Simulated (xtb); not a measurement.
# C2H4SeSi (SMILES C=C1[SiH2][Se]1), step by step, part 2 of 2

xtb 6.7.1 later snapshot.

## Step 4: C3H7BClFSeSi: a structure relaxation at GFN2-xTB (run 3)

Input file input.inp:

```
$chrg 0
$spin 0
$end
```

Input file coord:

```
$coord
     -1.103203214295      2.804372466206     -0.382140416922  c
     -0.318286571171      0.449490256003     -0.492292552726  c
      1.130736523931     -2.383643841819      0.921222588494  si
     -0.303886858101     -2.079945956331     -3.180087814304  se
     -1.949743826344      3.753147261597     -1.976048813999  h
     -0.924113869464      3.886543028734      1.337699329100  h
      3.859123102666     -2.471837360055      1.196763554726  h
     -0.390606389960     -3.958125854335      2.574921920154  h
      9.155515203938    -10.375333417384      2.742994161678  c
      7.165047779609     -8.794331849738      1.188883396786  b
      6.340106737164     -6.608958072915      2.092720504933  f
      5.947724004647     -9.706672725446     -1.666530572046  cl
      9.714363910774    -12.118057746775      1.818313374376  h
     10.849012167783     -9.257182469443      3.084014138128  h
      8.404027815958    -10.845346099101      4.600141407915  h
$end
```

Run with:

```
$ xtb coord --gfn2 -o tight -I input.inp | tee xtb.out
```

What it wrote:

```text
* xtb version 6.7.1
   ID    Z sym.   atoms
    1    6 c      1, 2, 9
    2   14 si     3
    3   34 se     4
    4    1 h      5-8, 13-15
    5    5 b      10
    6    9 f      11
    7   17 cl     12

           -------------------------------------------------
          |                Calculation Setup                |
           -------------------------------------------------

          program call               : xtb coord --gfn2 -o tight -I input.inp
          coordinate file            : coord
          omp threads                :                     1

molecular fragmentation (1/2 indicates fragments):
111111112222222
# atoms in fragment 1/2:     8     7
 fragment masses (1/2) :      135.10       80.30
CMA distance (Bohr)    :  10.468
constraining FC (au)   :  0.0500

           -------------------------------------------------
          |                 G F N 2 - x T B                 |
           -------------------------------------------------

      * Hamiltonian:
        H0-scaling (s, p, d)           1.850000    2.230000    2.230000
        zeta-weighting                 0.500000
      * Dispersion:
        s8                             2.700000
        a1                             0.520000
        a2                             5.000000
        s9                             5.000000
      * Repulsion:
        kExp                           1.500000    1.000000
        rExp                           1.000000
      * Coulomb:
        alpha                          2.000000
        third order                    shell-resolved
        anisotropic                    true
        a3                             3.000000
        a5                             4.000000
        cn-shift                       1.200000
        cn-exp                         4.000000
        max-rad                        5.000000

          ...................................................
          :                      SETUP                      :
          :.................................................:
          :  # basis functions                  57          :
          :  # atomic orbitals                  54          :
          :  # shells                           26          :
          :  # electrons                        46          :
          :  max. iterations                   250          :
          :  Hamiltonian                  GFN2-xTB          :
          :  restarted?                      false          :
          :  GBSA solvation                  false          :
          :  PC potential                    false          :
          :  electronic temp.          300.0000000     K    :
          :  accuracy                    1.0000000          :
          :  -> integral cutoff          0.2500000E+02      :
          :  -> integral neglect         0.1000000E-07      :
          :  -> SCF convergence          0.1000000E-05 Eh   :
          :  -> wf. convergence          0.1000000E-03 e    :
          :  Broyden damping             0.4000000          :
          :  net charge                          0          :
          :  unpaired electrons                  0          :
          ...................................................

 iter      E             dE          RMSdq      gap      omega  full diag
   1    -25.3011453 -0.253011E+02  0.811E+00    4.15       0.0  T
   2    -25.5902112 -0.289066E+00  0.479E+00    2.12       1.0  T
   3    -25.6422610 -0.520498E-01  0.280E+00    3.33       1.0  T
[... 12 lines of this table left out ...]
  16    -25.6608559 -0.522959E-09  0.224E-04    2.75     115.2  T

   *** convergence criteria satisfied after 16 iterations ***

         #    Occupation            Energy/Eh            Energy/eV
      -------------------------------------------------------------
         1        2.0000           -1.0604604             -28.8566
       ...           ...                  ...                  ...
        17        2.0000           -0.4569059             -12.4330
        18        2.0000           -0.4557324             -12.4011
        19        2.0000           -0.4363057             -11.8725
[... 8 lines of this table left out ...]
        28                         -0.1839926              -5.0067
       ...                                ...                  ...
        54                          0.9238336              25.1388
      -------------------------------------------------------------
                  HL-Gap            0.1010285 Eh            2.7491 eV
             Fermi-level           -0.3053018 Eh           -8.3077 eV

 SCC (total)                   0 d,  0 h,  0 min,  0.012 sec
 SCC setup                      ...        0 min,  0.000 sec (  0.630%)
 Dispersion                     ...        0 min,  0.000 sec (  0.491%)
 classical contributions        ...        0 min,  0.000 sec (  0.081%)
 integral evaluation            ...        0 min,  0.001 sec ( 10.977%)
 iterations                     ...        0 min,  0.008 sec ( 65.313%)
 molecular gradient             ...        0 min,  0.003 sec ( 21.811%)
 printout                       ...        0 min,  0.000 sec (  0.600%)

[... 3 lines left out ...]
         :: total energy             -25.436952971183 Eh    ::
[... 32 lines left out ...]
          :   energy convergence         0.1000000E-05 Eh   :
          :   grad. convergence          0.8000000E-03 Eh/α :
[... 26 lines left out ...]
 * total energy  :   -25.4369530 Eh     change       -0.5605507E-09 Eh
[... 16 lines left out ...]
 * total energy  :   -25.4370411 Eh     change       -0.8815068E-04 Eh
[... 16 lines left out ...]
 * total energy  :   -25.4371045 Eh     change       -0.6341687E-04 Eh
[... 16 lines left out ...]
 * total energy  :   -25.4371494 Eh     change       -0.4483003E-04 Eh
[... 16 lines left out ...]
 * total energy  :   -25.4372412 Eh     change       -0.9186770E-04 Eh
[... 16 lines left out ...]
 * total energy  :   -25.4374090 Eh     change       -0.1677821E-03 Eh
[... 16 lines left out ...]
 * total energy  :   -25.4376404 Eh     change       -0.2314159E-03 Eh
[... 16 lines left out ...]
 * total energy  :   -25.4378768 Eh     change       -0.2363688E-03 Eh
[... 16 lines left out ...]
 * total energy  :   -25.4381764 Eh     change       -0.2995982E-03 Eh
[... 16 lines left out ...]
 * total energy  :   -25.4384835 Eh     change       -0.3070866E-03 Eh
[... 16 lines left out ...]
 * total energy  :   -25.4386396 Eh     change       -0.1561270E-03 Eh
[... 16 lines left out ...]
 * total energy  :   -25.4387937 Eh     change       -0.1540776E-03 Eh
[... 16 lines left out ...]
 * total energy  :   -25.4388458 Eh     change       -0.5213436E-04 Eh
[... 16 lines left out ...]
 * total energy  :   -25.4390268 Eh     change       -0.1809541E-03 Eh
[... 16 lines left out ...]
 * total energy  :   -25.4391083 Eh     change       -0.8151647E-04 Eh
[... 16 lines left out ...]
 * total energy  :   -25.4392560 Eh     change       -0.1477303E-03 Eh
[... 16 lines left out ...]
 * total energy  :   -25.4393649 Eh     change       -0.1089205E-03 Eh
[... 16 lines left out ...]
 * total energy  :   -25.4394418 Eh     change       -0.7683072E-04 Eh
[... 16 lines left out ...]
 * total energy  :   -25.4394862 Eh     change       -0.4443045E-04 Eh
[... 16 lines left out ...]
 * total energy  :   -25.4395184 Eh     change       -0.3216560E-04 Eh
[... 27 lines left out ...]
 * total energy  :   -25.4395445 Eh     change       -0.2610790E-04 Eh
[... 18 lines left out ...]
 * total energy  :   -25.4395607 Eh     change       -0.1625274E-04 Eh
[... 16 lines left out ...]
 * total energy  :   -25.4395720 Eh     change       -0.1127917E-04 Eh
[... 18 lines left out ...]
 * total energy  :   -25.4395969 Eh     change       -0.2489154E-04 Eh
[... 18 lines left out ...]
 * total energy  :   -25.4396133 Eh     change       -0.1636204E-04 Eh
[... 18 lines left out ...]
 * total energy  :   -25.4396231 Eh     change       -0.9823868E-05 Eh
[... 18 lines left out ...]
 * total energy  :   -25.4396330 Eh     change       -0.9927534E-05 Eh
[... 18 lines left out ...]
 * total energy  :   -25.4396373 Eh     change       -0.4291861E-05 Eh
[... 17 lines left out ...]
 * total energy  :   -25.4396396 Eh     change       -0.2318236E-05 Eh
[... 17 lines left out ...]
 * total energy  :   -25.4396417 Eh     change       -0.2084967E-05 Eh
[... 17 lines left out ...]
 * total energy  :   -25.4396439 Eh     change       -0.2209206E-05 Eh
[... 17 lines left out ...]
 * total energy  :   -25.4396470 Eh     change       -0.3093197E-05 Eh
[... 16 lines left out ...]
 * total energy  :   -25.4396519 Eh     change       -0.4918328E-05 Eh
[... 16 lines left out ...]
 * total energy  :   -25.4396569 Eh     change       -0.4925241E-05 Eh
[... 16 lines left out ...]
 * total energy  :   -25.4396588 Eh     change       -0.1962270E-05 Eh
[... 17 lines left out ...]
 * total energy  :   -25.4396597 Eh     change       -0.8962272E-06 Eh
[... 4 lines left out ...]
   *** GEOMETRY OPTIMIZATION CONVERGED AFTER 36 ITERATIONS ***
[... 2 lines left out ...]
 total energy gain   :        -0.0027067 Eh       -1.6985 kcal/mol
[... 15 lines left out ...]
 final structure:
[... 47 lines left out ...]
          |                Final Singlepoint                |
[... 18 lines left out ...]
          :  -> SCF convergence          0.1000000E-05 Eh   :
          :  -> wf. convergence          0.1000000E-03 e    :
[... 10 lines left out ...]
   *** convergence criteria satisfied after 3 iterations ***
[... 25 lines left out ...]
         :::::::::::::::::::::::::::::::::::::::::::::::::::::
         ::                     SUMMARY                     ::
         :::::::::::::::::::::::::::::::::::::::::::::::::::::
         :: total energy             -25.439659720251 Eh    ::
         :: gradient norm              0.000231268987 Eh/a0 ::
         :: HOMO-LUMO gap              2.559389460308 eV    ::
         ::.................................................::
         :: SCC energy               -25.663339737985 Eh    ::
         :: -> isotropic ES            0.066101281403 Eh    ::
         :: -> anisotropic ES         -0.000421390495 Eh    ::
         :: -> anisotropic XC          0.006099252037 Eh    ::
         :: -> dispersion             -0.011354184347 Eh    ::
         :: repulsion energy           0.223680017734 Eh    ::
         :: add. restraining           0.000000000000 Eh    ::
         :: total charge              -0.000000000000 e     ::
         :::::::::::::::::::::::::::::::::::::::::::::::::::::

           -------------------------------------------------
          |                Property Printout                |
           -------------------------------------------------

    * Orbital Energies and Occupations

         #    Occupation            Energy/Eh            Energy/eV
      -------------------------------------------------------------
         1        2.0000           -1.0660401             -29.0084
       ...           ...                  ...                  ...
        11        2.0000           -0.5239742             -14.2581
        12        2.0000           -0.5027745             -13.6812
        13        2.0000           -0.4946831             -13.4610
[... 20 lines of this table left out ...]
        34                         -0.0000893              -0.0024
       ...                                ...                  ...
        54                          0.9285527              25.2672
      -------------------------------------------------------------
                  HL-Gap            0.0940558 Eh            2.5594 eV
             Fermi-level           -0.3064301 Eh           -8.3384 eV

     #   Z          covCN         q      C6AA      α(0)
     1   6          2.843    -0.088    30.205     9.007
     2   6          2.830    -0.055    29.345     8.877
     3  14          3.600     0.474    98.754    19.087
[... 11 lines of this table left out ...]
    15   1          0.925     0.080     1.982     2.202

 Mol. C6AA /au·bohr⁶  :       4961.154773
 Mol. C8AA /au·bohr⁸  :     199322.539318
 Mol. α(0) /au        :        116.645294

Wiberg/Mayer (AO) data.
largest (>0.10) Wiberg bond orders for each atom

 ---------------------------------------------------------------------------
     #   Z sym  total        # sym  WBO       # sym  WBO       # sym  WBO
 ---------------------------------------------------------------------------
     1   6      3.990 --     2      1.915     5      0.961     6      0.958
                             4      0.127
     2   6      3.940 --     1      1.915     4      1.017     3      0.930
     3  14      3.702 --     4      0.975     2      0.930     8      0.859
                             7      0.858
     4  34      2.260 --     2      1.017     3      0.975     1      0.127
     5   1      0.997 --     1      0.961
     6   1      0.998 --     1      0.958
     7   1      0.998 --     3      0.858
     8   1      0.998 --     3      0.859
     9   6      3.986 --    10      1.045    13      0.985    15      0.957
                            14      0.950
    10   5      3.296 --    12      1.121    11      1.075     9      1.045
    11   9      1.171 --    10      1.075
    12  17      1.255 --    10      1.121
    13   1      0.995 --     9      0.985
    14   1      0.993 --     9      0.950
    15   1      0.994 --     9      0.957
 ---------------------------------------------------------------------------

Topologies differ in total number of bonds
Writing topology from bond orders to xtbtopo.mol

molecular dipole:
                 x           y           z       tot (Debye)
 q only:        1.231      -0.734       1.542
   full:        1.222      -0.651       1.682       5.536
molecular quadrupole (traceless):
                xx          xy          yy          xz          yz          zz
 q only:        6.801     -18.434       9.397       4.554     -10.092     -16.198
  q+dip:        7.868     -17.407       9.313       4.137     -11.394     -17.181
   full:        7.573     -16.731       9.058       3.903     -10.974     -16.631

           -------------------------------------------------
          |                Geometry Summary                 |
           -------------------------------------------------

      molecular mass/u    :      215.3950490
   center of mass at/Å    :        1.4378996      -2.1582943      -0.3815681
  moments of inertia/u·Å² :        0.2289379E+03   0.1311962E+04   0.1529816E+04
rotational constants/cm⁻¹ :        0.7363408E-01   0.1284918E-01   0.1101938E-01

 * 12 selected distances

     #   Z          #   Z                                           value/Å
     1   6          2   6                                         1.3145278
     2   6          3  14                                         1.8450683 (max)
     1   6          5   1                                         1.0787666 (min)
     1   6          6   1                                         1.0795255
     3  14          7   1                                         1.4513122
     3  14          8   1                                         1.4512372
     9   6         10   5                                         1.5741268
    10   5         11   9                                         1.3291209
    10   5         12  17                                         1.7127810
     9   6         13   1                                         1.0848237
     9   6         14   1                                         1.0893434
     9   6         15   1                                         1.0885748

 * 7 distinct bonds (by element types)

   Z      Z             #   av. dist./Å        max./Å        min./Å
   1 H    6 C           5     1.0842068     1.0893434     1.0787666
   5 B    6 C           1     1.5741268     1.5741268     1.5741268
   6 C    6 C           1     1.3145278     1.3145278     1.3145278
   5 B    9 F           1     1.3291209     1.3291209     1.3291209
   1 H   14 Si          2     1.4512747     1.4513122     1.4512372
   6 C   14 Si          1     1.8450683     1.8450683     1.8450683
   5 B   17 Cl          1     1.7127810     1.7127810     1.7127810

optimized geometry written to: xtbopt.coord

           -------------------------------------------------
          | TOTAL ENERGY              -25.439659720251 Eh   |
          | GRADIENT NORM               0.000231268987 Eh/α |
          | HOMO-LUMO GAP               2.559389460308 eV   |
           -------------------------------------------------

------------------------------------------------------------------------
------------------------------------------------------------------------
 total:
 * wall-time:     0 d,  0 h,  0 min,  0.318 sec
 *  cpu-time:     0 d,  0 h,  0 min,  0.318 sec
 * ratio c/w:     1.000 speedup
 SCF:
 * wall-time:     0 d,  0 h,  0 min,  0.012 sec
 *  cpu-time:     0 d,  0 h,  0 min,  0.012 sec
 * ratio c/w:     0.999 speedup
 ANC optimizer:
 * wall-time:     0 d,  0 h,  0 min,  0.299 sec
 *  cpu-time:     0 d,  0 h,  0 min,  0.299 sec
 * ratio c/w:     1.000 speedup
```

Standard error:

```text
normal termination of xtb
```

Wall time 0.33 s (1 thread of Arm Neoverse V2, shared host).

Steps, from the record of the run:

```csv
step,energy from the first frame kept (eV)
0,0.0000
2,-0.0041
4,-0.0078
6,-0.0187
8,-0.0333
10,-0.0459
12,-0.0515
14,-0.0586
16,-0.0656
18,-0.0689
20,-0.0705
22,-0.0713
24,-0.0724
26,-0.0729
28,-0.0731
30,-0.0732
32,-0.0734
34,-0.0736
35,-0.0737
```

After the run. Bond lengths: C1–C2 1.315 Å, C2–Si3 1.845 Å, C2–Se4 1.951 Å, Si3–Se4 2.304 Å, C9–B10 1.574 Å, B10–F11 1.329 Å, B10–Cl12 1.713 Å, C1–H5 1.079 Å, C1–H6 1.080 Å, Si3–H7 1.451 Å, Si3–H8 1.451 Å, C9–H13 1.085 Å, C9–H14 1.089 Å, C9–H15 1.089 Å. Some angles: C1–C2–Si3 152.5°, C1–C2–Se4 132.8°, Si3–C2–Se4 74.7°, C2–Si3–Se4 54.8°, C2–Se4–Si3 50.6°, C9–B10–F11 119.7°, C9–B10–Cl12 124.7°, F11–B10–Cl12 115.7°, C2–C1–H5 122.7°, C2–C1–H6 120.7°.

## Step 5: Summary of results

What follows sums up all 2 parts.

| quantity | value |
| --- | --- |
| run 1, GFN2-xTB: total energy at the end | -11.17133 Eh |
| run 1, GFN2-xTB: dipole moment | 4.01 D |
| run 1, GFN2-xTB: HOMO energy | -9.87 eV |
| run 1, GFN2-xTB: LUMO energy | -6.58 eV |
| run 1, GFN2-xTB: HOMO–LUMO gap | 3.29 eV |
| run 1, GFN2-xTB: dispersion energy | -14.14 kJ/mol |
| run 1, GFN2-xTB: mean polarisability (D4 model) | 75.4 bohr³ |
| CH3BClF: total energy at the end | -14.26280 Eh |
| CH3BClF: dipole moment | 2.02 D |
| CH3BClF: HOMO energy | -11.74 eV |
| CH3BClF: LUMO energy | -6.76 eV |
| CH3BClF: HOMO–LUMO gap | 4.98 eV |
| CH3BClF: dispersion energy | -7.39 kJ/mol |
| CH3BClF: mean polarisability (D4 model) | 41.3 bohr³ |
| C3H7BClFSeSi: total energy at the end | -25.43966 Eh |
| C3H7BClFSeSi: dipole moment | 5.54 D |
| C3H7BClFSeSi: HOMO energy | -9.62 eV |
| C3H7BClFSeSi: LUMO energy | -7.06 eV |
| C3H7BClFSeSi: HOMO–LUMO gap | 2.56 eV |
| C3H7BClFSeSi: dispersion energy | -29.81 kJ/mol |
| C3H7BClFSeSi: mean polarisability (D4 model) | 116.6 bohr³ |

What this shows: Mulliken charges (CH3BClF) run from -0.25 on F3 to +0.46 on B2. The optimisation (C3H7BClFSeSi) took 36 steps and changed the energy by -0.074 eV. Mulliken charges (C3H7BClFSeSi) run from -0.35 on Se4 to +0.47 on Si3.
